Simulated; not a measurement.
# A bilayer of two BAs sheets of the honeycomb type, the upper one turned by 180 degrees about the normal: two sheets slid over each other, part 4 of 4

How does the energy of a bilayer of two BAs sheets of the honeycomb type, the upper one turned by 180 degrees about the normal (4 atoms in the cell) change over two coordinates at once? A grid of runs gives the map.

DFT PBE+D3(BJ), scalar-relativistic, plane waves, PAW. Earlier steps stand in the parts before.

### Step 12. Grid point (0/6, 1/6) of the map's two axes

input.yaml reads:

```yaml
crystal:
  lattice:
    - [3.3752581874, 0.0, 0.0]
    - [-1.6876290937, 2.9230593346, 0.0]
    - [0.0, 0.0, 17.5]
  atoms:
    - { symbol: B, position: [0.3333333333, 0.6666666667, 0.2571428571] }
    - { symbol: As, position: [0.6666666667, 0.3333333333, 0.2575591102] }
    - { symbol: B, position: [0.3333333333, 0.8333333333, 0.4655927543] }
    - { symbol: As, position: [0.0, 1.1666666667, 0.4651842674] }
basis:
  ecutwfc: 420
kpoints:
  mp_grid: { grid: [9, 9, 1] }
hamiltonian:
  xc: pbe
  dispersion: d3bj
scf:
  occupations: { method: gaussian, width: 0.05 }
output:
  forces: true
  eigenvalues: true
relax:
  adjacent_minimum: "off"
  f_tol: 0.003
  max_steps: 20
  constraints: [{ site: 0 }, { sites: [1, 2, 3], fix: xy }]
efield:
  axis: 3
  dipole_correction: true
  ramp_width: 0.04
```

Run with:

```
dft run input.yaml --threads 4 --pin off --max-ram 12288MiB --backend cpu --events-out ev --progress --plain --runs-dir out
```

What it wrote, cut to the lines that bear on the results:

```text
Warning: RAYON_NUM_THREADS=4 ignored (pool sized by the plan → 4); use --threads N
[...]
Pseudopotentials: kind: paw
Pseudopotential: B, paw, valence charge 3, recommended cutoff 420 eV (normal), B.paw
Pseudopotential: As, paw, valence charge 15, recommended cutoff 420 eV (normal), As.paw
Functional definition: PBE
[...]
Crystal: 4 atoms, lattice volume = 172.656 Å³
[...]
[... band rows left out ...]
[...]
--- Relaxed structure (7 steps of the walk, 5 accepted, 0 SCFs on fresh bases) ---
  F+E_penalty+E_count = -10023.39297663 eV   max|allowed force component| = 2.300e-4 eV/Å
  atoms:
    - { symbol: B, position: [0.3333333333000001, 0.6666666667000001, 0.2571428571] }
    - { symbol: As, position: [0.6666666667000001, 0.33333333330000003, 0.25738342198577874] }
    - { symbol: B, position: [0.33333333330000003, 0.8333333333000001, 0.4674286442285039] }
    - { symbol: As, position: [0.0, 1.1666666667, 0.46717725545188066] }
```

Wall time 42 s (4 threads of Arm Neoverse N1, shared host); peak memory 0.51 GiB.

Relaxation path:

| step | E - E(step 1) (eV/cell) | largest force component (eV/Å) |
| --- | --- | --- |
| 1 | 0.0000 | 0.0143 |
| 2 | 0.0000 | 0.0122 |
| 3 | 0.0000 | 0.0143 |
| 4 | 0.0000 | 0.0123 |
| 5 | -0.0002 | 0.0058 |
| 6 | -0.0003 | 0.0011 |
| 7 | -0.0003 | 0.0002 |

Step 1 is the start. Steps 2, 4 were tried and not accepted.

From the log: gap on the mesh 0.32 eV (a mesh can miss band crossings, so it may be none).

### Step 13. Variant: ecutrho_ratio 12, mixing.algorithm broyden, mixing.beta 0.5

input.yaml reads:

```yaml
crystal:
  lattice:
    - [3.3752581874, 0.0, 0.0]
    - [-1.6876290937, 2.9230593346, 0.0]
    - [0.0, 0.0, 17.5]
  atoms:
    - { symbol: B, position: [0.3333333333, 0.6666666667, 0.2571428571] }
    - { symbol: As, position: [0.6666666667, 0.3333333333, 0.257383422] }
    - { symbol: B, position: [0.3333333333, 0.8333333333, 0.4674286442] }
    - { symbol: As, position: [0.0, 1.1666666667, 0.4671772555] }
basis:
  ecutwfc: 420
  ecutrho_ratio: 12
kpoints:
  mp_grid: { grid: [9, 9, 1] }
hamiltonian:
  xc: pbe
  dispersion: d3bj
scf:
  occupations: { method: gaussian, width: 0.05 }
  mixing: { algorithm: broyden, beta: 0.5 }
output:
  forces: true
  eigenvalues: true
efield:
  axis: 3
  dipole_correction: true
  ramp_width: 0.04
```

Run with:

```
dft run input.yaml --threads 4 --pin off --max-ram 12288MiB --backend cpu --events-out ev --progress --plain --runs-dir out
```

What it wrote, cut to the lines that bear on the results:

```text
Warning: RAYON_NUM_THREADS=4 ignored (pool sized by the plan → 4); use --threads N
[...]
[... 4 set-up lines as earlier in the session ...]
[...]
Crystal: 4 atoms, lattice volume = 172.656 Å³
[...]
Work function:   Φ+ = 4.6998 eV   Φ− = 4.7004 eV
Levels:          The Fermi level and band energies are counted from a zero that moves with the ramp; work functions are not
[...]
--- Forces (eV/Å), atoms counted from 1 ---
  atom   1  B      0.01859531     0.02272304    -0.00012327
  atom   2  As    -0.04087196     0.00449356    -0.00004863
  atom   3  B     -0.01857547    -0.02274030    -0.00009763
  atom   4  As     0.04085249    -0.00447723     0.00023469
[...]
--- Band table (eV; the first three rows and the last of 41) ---
[... band rows left out ...]
[...]
```

Run time: 7.5 s. Hardware: 4 threads of Arm Neoverse N1, shared host; peak memory 0.69 GiB.

```tsv
run	ending	energy change	gap (eV)	force (eV/Å)	cycles	time
step 12	converged	0	0.32	0.04	-	42 s
variant	converged	0.0 meV/atom	0.32	0.04	7	7.5 s
```

Changing the numerical grids and mixing hardly moves the energy: 0.0 meV/atom.

### Step 14. Point (1/6, 2/6) of the map's two axes

input.yaml, as its differences from that of step 12:

```diff
@@ -7,5 +7,5 @@
     - { symbol: B, position: [0.3333333333, 0.6666666667, 0.2571428571] }
-    - { symbol: As, position: [0.6666666667, 0.3333333333, 0.2575591102] }
-    - { symbol: B, position: [0.3333333333, 0.8333333333, 0.4655927543] }
-    - { symbol: As, position: [0.0, 1.1666666667, 0.4651842674] }
+    - { symbol: As, position: [0.6666666667, 0.3333333333, 0.2576717551] }
+    - { symbol: B, position: [0.5, 1.0, 0.4762199871] }
+    - { symbol: As, position: [0.1666666667, 1.3333333333, 0.4756526105] }
 basis:
```

Run with:

```
dft run input.yaml --threads 4 --pin off --max-ram 12288MiB --backend cpu --events-out ev --progress --plain --runs-dir out
```

What it wrote, cut to the lines that bear on the results:

```text
[...]
relax step   3: F+E_penalty+E_count = -10023.37477469 eV  Δ(F+E_penalty+E_count) = -5.776e-5 eV  max|allowed force component| = 2.914e-3 eV/Å  Δτ_max = 0.0160 Å  (8 SCF iters, accepted)
SCF converged after 8 iterations
Free energy (F): -10023.374775 eV
[...]
E sigma→0 (E₀):  -10023.374775 eV
Fermi energy:    0.334793 eV
Dipole field:    D = -0.000002 V/Å  (p = -0.000002 e·Å, saw-weighted, corrected)
[...]
--- Relaxed structure (3 steps of the walk, 3 accepted, 0 SCFs on fresh bases) ---
  F+E_penalty+E_count = -10023.37477469 eV   max|allowed force component| = 2.914e-3 eV/Å
  atoms:
    - { symbol: B, position: [0.33333333335000004, 0.6666666667000001, 0.2571428571] }
    - { symbol: As, position: [0.6666666666500001, 0.33333333330000003, 0.2576095542676429] }
    - { symbol: B, position: [0.5000000000000001, 1.0000000000000002, 0.474905174307832] }
    - { symbol: As, position: [0.16666666664999996, 1.3333333333, 0.47443992676252705] }
```

It took 12 s on 4 threads of Arm Neoverse N1, shared host; peak memory 0.46 GiB.

Over 3 steps the energy fell by 0.000 eV, and no atom moved more than 0.02 Å.

This gives gap on the mesh 0.70 eV (a mesh can miss band crossings, so it may be none).

### Step 15. Grid point (2/6, 1/6) of the map's two axes

input.yaml, as its differences from that of step 14:

```diff
@@ -8,4 +8,4 @@
     - { symbol: As, position: [0.6666666667, 0.3333333333, 0.2576717551] }
-    - { symbol: B, position: [0.5, 1.0, 0.4762199871] }
-    - { symbol: As, position: [0.1666666667, 1.3333333333, 0.4756526105] }
+    - { symbol: B, position: [0.6666666667, 0.8333333333, 0.4762199871] }
+    - { symbol: As, position: [0.3333333333, 1.1666666667, 0.4756526105] }
 basis:
```

Run with:

```
dft run input.yaml --threads 4 --pin off --max-ram 12288MiB --backend cpu --events-out ev --progress --plain --runs-dir out
```

What it wrote, cut to the lines that bear on the results:

```text
Warning: RAYON_NUM_THREADS=4 ignored (pool sized by the plan → 4); use --threads N
[...]
[... 4 set-up lines as earlier in the session ...]
[...]
Crystal: 4 atoms, lattice volume = 172.656 Å³
[...]
[... band rows left out ...]
[...]
--- Relaxed structure (3 steps of the walk, 3 accepted, 0 SCFs on fresh bases) ---
  F+E_penalty+E_count = -10023.37631816 eV   max|allowed force component| = 2.510e-3 eV/Å
  atoms:
    - { symbol: B, position: [0.33333333330000003, 0.6666666666500002, 0.2571428571] }
    - { symbol: As, position: [0.6666666667, 0.33333333335000004, 0.2578051534279606] }
    - { symbol: B, position: [0.6666666667, 0.8333333333500001, 0.4750030071551044] }
    - { symbol: As, position: [0.3333333333, 1.16666666665, 0.4743405831794897] }
```

Run time: 12 s. Hardware: 4 threads of Arm Neoverse N1, shared host; peak memory 0.46 GiB.

Relaxation path:

| step | energy from step 1 (eV/cell) | largest force component (eV/Å) |
| --- | --- | --- |
| 1 | 0.0000 | 0.0104 |
| 2 | 0.0000 | 0.0054 |
| 3 | -0.0001 | 0.0025 |

Step 1 is the start.

From the log: gap on the mesh 0.16 eV (a mesh can miss band crossings, so it may be none).

### Step 16. The run at (1/6, 4/6) of the map's two axes

input.yaml, as its differences from that of step 15:

```diff
@@ -8,4 +8,4 @@
     - { symbol: As, position: [0.6666666667, 0.3333333333, 0.2576717551] }
-    - { symbol: B, position: [0.6666666667, 0.8333333333, 0.4762199871] }
-    - { symbol: As, position: [0.3333333333, 1.1666666667, 0.4756526105] }
+    - { symbol: B, position: [0.5, 1.3333333333, 0.4762199871] }
+    - { symbol: As, position: [0.1666666667, 1.6666666667, 0.4756526105] }
 basis:
```

Run with:

```
dft run input.yaml --threads 4 --pin off --max-ram 12288MiB --backend cpu --events-out ev --progress --plain --runs-dir out
```

What it wrote, cut to the lines that bear on the results:

```text
[...]
relax step   5: F+E_penalty+E_count = -10023.35749400 eV  Δ(F+E_penalty+E_count) = -1.680e-5 eV  max|allowed force component| = 8.687e-4 eV/Å  Δτ_max = 0.0108 Å  (7 SCF iters, accepted)
SCF converged after 7 iterations
Free energy (F): -10023.357494 eV
[...]
E sigma→0 (E₀):  -10023.357494 eV
Fermi energy:    0.415594 eV
Dipole field:    D = 0.000015 V/Å  (p = 0.000015 e·Å, saw-weighted, corrected)
[...]
--- Relaxed structure (5 steps of the walk, 5 accepted, 0 SCFs on fresh bases) ---
  F+E_penalty+E_count = -10023.35749400 eV   max|allowed force component| = 8.687e-4 eV/Å
  atoms:
    - { symbol: B, position: [0.3333333333000001, 0.6666666667000001, 0.2571428571] }
    - { symbol: As, position: [0.6666666667000001, 0.33333333330000003, 0.257572137970197] }
    - { symbol: B, position: [0.5, 1.3333333333, 0.48326802008590364] }
    - { symbol: As, position: [0.16666666669999997, 1.6666666667000003, 0.4828652167204429] }
```

Run time: 31 s. Hardware: 4 threads of Arm Neoverse N1, shared host; peak memory 0.51 GiB.

The relaxation lowered the energy by 0.003 eV over 5 steps; the largest move was 0.13 Å.

From the log: gap on the mesh 0.86 eV; ionisation potential 4.98 eV; electron affinity 4.12 eV.

### Step 17. The run at (3/6, 2/6) of the map's two axes

input.yaml, as its differences from that of step 16:

```diff
@@ -8,4 +8,4 @@
     - { symbol: As, position: [0.6666666667, 0.3333333333, 0.2576717551] }
-    - { symbol: B, position: [0.5, 1.3333333333, 0.4762199871] }
-    - { symbol: As, position: [0.1666666667, 1.6666666667, 0.4756526105] }
+    - { symbol: B, position: [0.8333333333, 1.0, 0.4762199871] }
+    - { symbol: As, position: [0.5, 1.3333333333, 0.4756526105] }
 basis:
```

Run with:

```
dft run input.yaml --threads 4 --pin off --max-ram 12288MiB --backend cpu --events-out ev --progress --plain --runs-dir out
```

What it wrote, cut to the lines that bear on the results:

```text
[...]
relax step   3: F+E_penalty+E_count = -10023.36744841 eV  Δ(F+E_penalty+E_count) = -7.093e-5 eV  max|allowed force component| = 1.480e-3 eV/Å  Δτ_max = 0.0091 Å  (7 SCF iters, accepted)
SCF converged after 7 iterations
Free energy (F): -10023.367448 eV
[...]
E sigma→0 (E₀):  -10023.367448 eV
Entropy (-TS):   -0.000000 eV (-0.000 meV/atom)
Fermi energy:    0.549373 eV
[...]
--- Relaxed structure (3 steps of the walk, 3 accepted, 0 SCFs on fresh bases) ---
  F+E_penalty+E_count = -10023.36744841 eV   max|allowed force component| = 1.480e-3 eV/Å
  atoms:
    - { symbol: B, position: [0.3333333333000001, 0.6666666667000001, 0.2571428571] }
    - { symbol: As, position: [0.6666666667000001, 0.33333333330000003, 0.2583252368141711] }
    - { symbol: B, position: [0.8333333333000001, 1.0000000000000002, 0.47794002220995674] }
    - { symbol: As, position: [0.5, 1.3333333333, 0.4767702546550037] }
```

It took 18 s on 4 threads of Arm Neoverse N1, shared host; peak memory 0.51 GiB.

The relaxation lowered the energy by 0.000 eV over 3 steps; the largest move was 0.03 Å.

This gives gap on the mesh 0.29 eV (a mesh can miss band crossings, so it may be none).

### Step 18. Changed: chi_scale 0.3

input.yaml, as its differences from that of step 17:

```diff
@@ -19,2 +19,3 @@
   occupations: { method: gaussian, width: 0.05 }
+  initial_density: { chi_scale: 0.3 }
 output:
```

Run with:

```
dft run input.yaml --threads 4 --pin off --max-ram 12288MiB --backend cpu --events-out ev --progress --plain --runs-dir out
```

What it wrote, cut to the lines that bear on the results:

```text
Warning: RAYON_NUM_THREADS=4 ignored (pool sized by the plan → 4); use --threads N
[...]
[... 4 set-up lines as earlier in the session ...]
[...]
Crystal: 4 atoms, lattice volume = 172.656 Å³
[...]
[... band rows left out ...]
[...]
--- Relaxed structure (3 steps of the walk, 3 accepted, 0 SCFs on fresh bases) ---
  F+E_penalty+E_count = -10023.36744834 eV   max|allowed force component| = 1.503e-3 eV/Å
  atoms:
    - { symbol: B, position: [0.3333333333000001, 0.6666666667000001, 0.2571428571] }
    - { symbol: As, position: [0.6666666667000001, 0.33333333330000003, 0.25832633927234266] }
    - { symbol: B, position: [0.8333333333000001, 1.0000000000000002, 0.47794477031039756] }
    - { symbol: As, position: [0.5, 1.3333333333, 0.476774472671128] }
```

Wall time 18 s (4 threads of Arm Neoverse N1, shared host); peak memory 0.49 GiB.

```tsv
run	ending	energy change	gap (eV)	force (eV/Å)	cycles	time
step 17	converged	0	0.29	0.05	-	18 s
variant	converged	0.0 meV/atom	0.29	0.05	-	18 s
```

Same state: the changed start leaves the energy within 0.5 meV/atom.

### Step 19. All points together

10 points were computed, 26 more follow by symmetry. Energies in mJ/m², from the lowest computed point:

```csv
"slide of the upper layer along the second cell vector, from B3 above B1 ↓, slide of the upper layer along the first cell vector, from B3 above B1 →",0/6,1/6,2/6,3/6,4/6,5/6
5/6,17,46,74,74,46,17
4/6,50,74,85,74,50,44
3/6,65,74,74,65,58,58
2/6,50,46,50,58,64,58
1/6,17,17,44,58,58,44
0/6,0,17,50,65,50,17
```

On the same grid, binding energy against the separate layers (meV/Å²):

| slide of the upper layer along the second cell vector, from B3 above B1 ↓, slide of the upper layer along the first cell vector, from B3 above B1 → | 0/6 | 1/6 | 2/6 | 3/6 | 4/6 | 5/6 |
| --- | --- | --- | --- | --- | --- | --- |
| 5/6 | −18.71 | −16.86 | −15.11 | −15.11 | −16.86 | −18.71 |
| 4/6 | −16.59 | −15.11 | −14.45 | −15.11 | −16.59 | −17.02 |
| 3/6 | −15.70 | −15.11 | −15.11 | −15.70 | −16.12 | −16.12 |
| 2/6 | −16.59 | −16.86 | −16.59 | −16.12 | −15.74 | −16.12 |
| 1/6 | −18.71 | −18.71 | −17.02 | −16.12 | −16.12 | −17.02 |
| 0/6 | −19.74 | −18.71 | −16.59 | −15.70 | −16.59 | −18.71 |

Energy (mJ/m²) at eleven even steps along the easiest path on the interpolated surface, from (0/6, 0/6) of the map's two axes: 0, 6, 19, 37, 50, 58, 59, 48, 25, 7, 0.

### Step 20. Summary of results

This closing draws on all 4 parts.

| quantity | value |
| --- | --- |
| lowest point | (0/6, 0/6) of the map's two axes |
| highest computed point | (2/6, 4/6) of the map's two axes, 85 mJ/m² above the lowest |
| lowest point against the two layers apart | -0.195 eV |
| binding energy against the separate layers (meV/Å²) | −19.74 at (0/6, 0/6) of the map's two axes to −14.45 at (2/6, 4/6) of the map's two axes; −19.74 at the lowest point |
| time for all points | 3.1 min on 4 threads, shared host |
| step 10, run with ecutwfc 400 (against step 9) | refused |
| step 13, run with ecutrho_ratio 12, mixing.algorithm broyden, mixing.beta 0.5 (against step 12) | 0.0 meV/atom |
| step 18, run with chi_scale 0.3 (against step 17) | 0.0 meV/atom |

What this shows: The lowest computed point is at (0/6, 0/6) of the map's two axes. The grid shows no well of another kind. The highest computed point, (2/6, 4/6) of the map's two axes, lies 85 mJ/m² above the lowest. On the interpolated surface the easiest way out of the lowest well to its copy in the next cell or period passes a barrier of about 59 mJ/m².
